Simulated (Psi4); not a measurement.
**B2PLYP/def2-SVP (core potential, density fitting for correlation) run of CI4 (tetraiodomethane)**

Aim: the energy change on altering one bond length of CI4 (tetraiodomethane) at B2PLYP/def2-SVP (core potential, density fitting for correlation), from 2 runs. 

The results are computed with Psi4 1.11.

### 1 The system as given

The species is CI4 (5 atoms), meant as a singlet with charge 0. As SMILES, `IC(I)(I)I`. Geometry: relaxed at PBE0-D4/def2-TZVP.

Bond lengths: I1–C2 2.148 Å, C2–I3 2.148 Å, C2–I4 2.148 Å, C2–I5 2.148 Å. Angles: I1–C2–I3 109.5°, I1–C2–I4 109.5°, I1–C2–I5 109.5°, I3–C2–I4 109.5°, I3–C2–I5 109.5°, I4–C2–I5 109.5°.

### 2 The energy at B2PLYP/def2-SVP (core potential, density fitting for correlation)

ci4.xyz reads:

```xyz
5
CI4
I     -1.000650    -0.059800     1.900250
C      0.000000     0.000000     0.000000
I      1.661290    -1.362150     0.022250
I     -1.373160    -0.570520    -1.550730
I      0.712530     1.992460    -0.371770
```

ci4.py reads:

```python
import psi4

psi4.set_memory('2200 MB')
psi4.set_num_threads(1)
psi4.core.set_output_file('run.log', False)

with open('ci4.xyz') as f:
    atoms = ''.join(f.readlines()[2:])
molecule = psi4.geometry('0 1\n' + atoms + 'symmetry c1')

psi4.set_options({
    'basis': 'def2-SVP',
    'puream': True,
    'e_convergence': 1e-09,
    'd_convergence': 1e-08,
    'scf_type': 'pk',
    'dft_radial_points': 99,
    'dft_spherical_points': 590,
    'num_frozen_docc': 17,
})

e_tot = psi4.energy('b2plyp', molecule=molecule)
print('E =', round(e_tot, 9))
```

Started as:

```
$ python ci4.py
```

run.log:

```text
=> Loading Basis Set <=

    Name: DEF2-SVP
    Role: ORBITAL
    Keyword: BASIS

    !!!  WARNING: ECP capability is in beta. Please check occupations closely.  !!!

         ---------------------------------------------------------
                                   SCF
                              RKS Reference
                        1 Threads,   2098 MiB Core
         ---------------------------------------------------------

  ==> Geometry <==

    Molecular point group: c1
    Full point group: C1

    Geometry (in Angstrom), charge = 0, multiplicity = 1:

       Center              X                  Y                   Z               Mass
    ------------   -----------------  -----------------  -----------------  -----------------
         I           -1.000652442265    -0.059797557735     1.900250000000   126.904471900000
         C           -0.000002442265     0.000002442265     0.000000000000    12.000000000000
         I            1.661287557735    -1.362147557735     0.022250000000   126.904471900000
         I           -1.373162442265    -0.570517557735    -1.550730000000   126.904471900000
         I            0.712527557735     1.992462442265    -0.371770000000   126.904471900000

  Running in c1 symmetry.

  Rotational constants: A =      0.01079  B =      0.01079  C =      0.01079 [cm^-1]
  Rotational constants: A =    323.53670  B =    323.53655  C =    323.53424 [MHz]
  Nuclear repulsion =  713.402436316913622

  Charge       = 0
  Multiplicity = 1
  Electrons    = 106
  Nalpha       = 53
  Nbeta        = 53

  ==> Algorithm <==

  SCF Algorithm Type is PK.
  DIIS enabled.
  MOM disabled.
  Fractional occupation disabled.
  Guess Type is SAD.
  Energy threshold   = 1.00e-09
  Density threshold  = 1.00e-08
  Integral threshold = 1.00e-12

  ==> Primary Basis <==

  Basis Set: DEF2-SVP
    Blend: DEF2-SVP
    Number of shells: 46
    Number of basis functions: 118
    Number of Cartesian functions: 127
    Spherical Harmonics?: true
    Max angular momentum: 2

  Core potential: DEF2-SVP
    Number of shells: 16
    Number of ECP primitives: 116
    Number of ECP core electrons: 112
    Max angular momentum: 3

  ==> DFT Potential <==

   => LibXC <=

    Version 7.1.2

   => Composite Functional: B2PLYP <=

    B2PLYP Double Hybrid Exchange-Correlation Functional

    Deriv               =              1
    GGA                 =           TRUE
    Meta                =          FALSE

    Exchange Hybrid     =           TRUE
    MP2 Hybrid          =           TRUE

   => Exchange Functionals <=

    0.4700     XC_GGA_X_B88

   => Exact (HF) Exchange <=

    0.5300               HF

   => Correlation Functionals <=

    0.7300     XC_GGA_C_LYP

   => MP2 Correlation <=

    0.2700       MP2

   => LibXC Density Thresholds  <==

    XC_GGA_C_LYP:  1.00E-14
    XC_GGA_X_B88:  1.00E-15

   => Molecular Quadrature <=

    Radial Scheme          =       TREUTLER
    Pruning Scheme         =           NONE
    Nuclear Scheme         =       TREUTLER

    Blocking Scheme        =         OCTREE
    BS radius alpha        =              1
    Pruning alpha          =              1
    Radial Points          =             99
    Spherical Points       =            590
    Total Points           =         255195
    Total Blocks           =           1974
    Max Points             =            256
    Max Functions          =            110
    Weights Tolerance      =       1.00E-15

  ==> Integral Setup <==

  Using in-core PK algorithm.
   Calculation information:
      Number of atoms:                   5
      Number of AO shells:              46
      Number of primitives:            104
      Number of atomic orbitals:       127
      Number of basis functions:       118

      Integral cutoff                 1.00e-12
      Number of threads:                 1

  Performing in-core PK
  Using 49301462 doubles for integral storage.
  We computed 489108 shell quartets total.
  Whereas there are 584821 unique shell quartets.

  ==> DiskJK: Disk-Based J/K Matrices <==

    J tasked:                  Yes
    K tasked:                  Yes
    wK tasked:                  No
    Memory [MiB]:             1479
    Schwarz Cutoff:          1E-12

  Cached 14.3% of DFT collocation blocks in 0.086 [GiB].

  Minimum eigenvalue in the overlap matrix is 1.2204319550E-02.
  Reciprocal condition number of the overlap matrix is 2.8616582328E-03.
    Using symmetric orthogonalization.

  ==> Pre-Iterations <==

  SCF Guess: Superposition of Atomic Densities via on-the-fly atomic UHF (no occupation information).

   -------------------------
    Irrep   Nso     Nmo
   -------------------------
     A        118     118
   -------------------------
    Total     118     118
   -------------------------

  ==> Iterations <==

                        Total Energy        Delta E     RMS |[F,P]|

   @RKS iter SAD: -1215.57819211256310   -1.21558e+03   0.00000e+00
   @RKS iter   1: -1227.16227338174167   -1.15841e+01   5.73702e-03 DIIS/ADIIS
   @RKS iter   2: -1227.30986507701050   -1.47592e-01   4.46509e-03 DIIS/ADIIS
   @RKS iter   3: -1227.40884459758240   -9.89795e-02   2.34606e-03 DIIS/ADIIS
   @RKS iter   4: -1227.44846077045804   -3.96162e-02   2.35999e-04 DIIS/ADIIS
   @RKS iter   5: -1227.44899339138442   -5.32621e-04   3.69287e-05 DIIS
   @RKS iter   6: -1227.44901131510983   -1.79237e-05   9.31856e-06 DIIS
   @RKS iter   7: -1227.44901314340564   -1.82830e-06   2.24722e-06 DIIS
   @RKS iter   8: -1227.44901325244996   -1.09044e-07   8.63691e-07 DIIS
   @RKS iter   9: -1227.44901326338913   -1.09392e-08   1.60561e-07 DIIS
   @RKS iter  10: -1227.44901326467084   -1.28171e-09   2.79738e-08 DIIS
   @RKS iter  11: -1227.44901326471813   -4.72937e-11   6.91496e-09 DIIS
  Energy and wave function converged.

  ==> Post-Iterations <==

   Electrons on quadrature grid:
      Ntotal   =  105.9999993977 ; deviation = -6.023e-07

    Orbital Energies [Eh]
    ---------------------

    Doubly Occupied:

       1A    -10.795344     2A     -7.235847     3A     -7.235847
       4A     -7.235847     5A     -7.235845     6A     -5.194351
       7A     -5.194351     8A     -5.194350     9A     -5.194346
      10A     -5.177184    11A     -5.177184    12A     -5.177184
      13A     -5.177181    14A     -5.177181    15A     -5.177179
      16A     -5.177179    17A     -5.177179    18A     -2.096444
      19A     -2.096136    20A     -2.096136    21A     -2.096136
      22A     -2.090323    23A     -2.090323    24A     -2.090314
      25A     -2.090314    26A     -2.090314    27A     -2.090185
      28A     -2.090185    29A     -2.090184    30A     -2.074611
      31A     -2.074611    32A     -2.074611    33A     -2.074608
      34A     -2.074608    35A     -2.074588    36A     -2.074588
      37A     -2.074588    38A     -0.926040    39A     -0.796242
      40A     -0.796242    41A     -0.796242    42A     -0.639508
      43A     -0.466712    44A     -0.466712    45A     -0.466711
      46A     -0.352562    47A     -0.352561    48A     -0.324521
      49A     -0.324521    50A     -0.324520    51A     -0.297497
      52A     -0.297497    53A     -0.297497

    Virtual:

      54A     -0.073351    55A      0.003893    56A      0.003894
      57A      0.003894    58A      0.247042    59A      0.325023
      60A      0.325024    61A      0.325024    62A      0.368585
      63A      0.368585    64A      0.368585    65A      0.381790
      66A      0.381792    67A      0.429269    68A      0.431443
      69A      0.431444    70A      0.431444    71A      0.442909
      72A      0.442909    73A      0.446003    74A      0.446004
      75A      0.446004    76A      0.448279    77A      0.448280
      78A      0.448280    79A      0.503787    80A      0.503788
      81A      0.503788    82A      0.551622    83A      0.551623
      84A      0.586577    85A      0.586577    86A      0.586577
      87A      0.688109    88A      0.688110    89A      0.688112
      90A      0.694884    91A      0.843278    92A      0.843278
      93A      0.843279    94A      1.019989    95A      1.019990
      96A      1.019990    97A      1.041537    98A      1.788189
      99A      1.788189   100A      2.036584   101A      2.036585
     102A      2.036587   103A     18.807179   104A     18.807180
     105A     18.807180   106A     18.832587   107A     18.832589
     108A     18.902312   109A     18.902312   110A     18.902312
     111A     19.139006   112A     19.139014   113A     19.139016
     114A     19.251300   115A     55.890050   116A     56.113577
     117A     56.113578   118A     56.113578

    Final Occupation by Irrep:
              A
    DOCC [    53 ]
    NA   [    53 ]
    NB   [    53 ]

  @RKS Final Energy: -1227.44901326471813

   => Energetics <=

    Nuclear Repulsion Energy =            713.4024363169136222
    One-Electron Energy =               -3546.6197867745963777
    Two-Electron Energy =                1651.1050753300182805
    DFT Exchange-Correlation Energy =     -45.3367381370536791
    Empirical Dispersion Energy =           0.0000000000000000
    VV10 Nonlocal Energy =                  0.0000000000000000
    Total Energy =                      -1227.4490132647181326

Computation Completed

Properties will be evaluated at   0.000000,   0.000000,   0.000000 [a0]

Properties computed using the SCF density matrix

 Multipole Moments:

 ------------------------------------------------------------------------------------
     Multipole            Electronic (a.u.)      Nuclear  (a.u.)        Total (a.u.)
 ------------------------------------------------------------------------------------

 L = 1.  Multiply by 2.5417464519 to convert [e a0] to [Debye]
 Dipole X            :          0.0000169           -0.0000168            0.0000001
 Dipole Y            :         -0.0000146            0.0000168            0.0000022
 Dipole Z            :         -0.0000013           -0.0000000           -0.0000013
 Magnitude           :                                                    0.0000026

 ------------------------------------------------------------------------------------

	total time  =         11 seconds =       0.18 minutes

   => Loading Basis Set <=

    Name: (DEF2-SVP AUX)
    Role: RIFIT
    Keyword: DF_BASIS_MP2

	 --------------------------------------------------------
	                          DF-MP2
	      2nd-Order Density-Fitted Moller-Plesset Theory
	              RMP2 Wavefunction,   1 Threads

	 --------------------------------------------------------

   => Auxiliary Basis Set <=

  Basis Set: (DEF2-SVP AUX)
    Blend: DEF2-SVP-RI
    Number of shells: 136
    Number of basis functions: 504
    Number of Cartesian functions: 635
    Spherical Harmonics?: true
    Max angular momentum: 4

	 --------------------------------------------------------
	                 NBF =   118, NAUX =   504
	 --------------------------------------------------------
	   CLASS    FOCC     OCC    AOCC    AVIR     VIR    FVIR
	   PAIRS      17      53      36      65      65       0
	 --------------------------------------------------------

	-----------------------------------------------------------
	 ==================> DF-MP2 Energies <====================
	-----------------------------------------------------------
	 Reference Energy          =   -1227.4490132647181326 [Eh]
	 Singles Energy            =      -0.0000000000000000 [Eh]
	 Same-Spin Energy          =      -0.2419782316083716 [Eh]
	 Opposite-Spin Energy      =      -0.5469504801475888 [Eh]
	 Correlation Energy        =      -0.7889287117559605 [Eh]
	 Total Energy              =   -1228.2379419764740760 [Eh]
	-----------------------------------------------------------
	 ================> DF-SCS-MP2 Energies <==================
	-----------------------------------------------------------
	 SCS Same-Spin Scale       =       0.3333333333333333 [-]
	 SCS Opposite-Spin Scale   =       1.2000000000000000 [-]
	 SCS Same-Spin Energy      =      -0.0806594105361239 [Eh]
	 SCS Opposite-Spin Energy  =      -0.6563405761771066 [Eh]
	 SCS Correlation Energy    =      -0.7369999867132305 [Eh]
	 SCS Total Energy          =   -1228.1860132514314046 [Eh]
	-----------------------------------------------------------

    B2PLYP Energy Summary
    ---------------------
    DFT Reference Energy                  = -1227.4490132647181326
    Scaled MP2 Correlation                =    -0.2130107521741093
    @Final double-hybrid DFT total energy = -1227.6620240168922464

	total time  =          0 seconds =       0.00 minutes
```

On the terminal:

```text
E = -1227.662024017
```

Run time: 13 s. Hardware: 1 thread of Intel Xeon 6975P-C (Granite Rapids), shared host; peak memory 0.68 GiB.

(Part 1 of 2 ends here.)
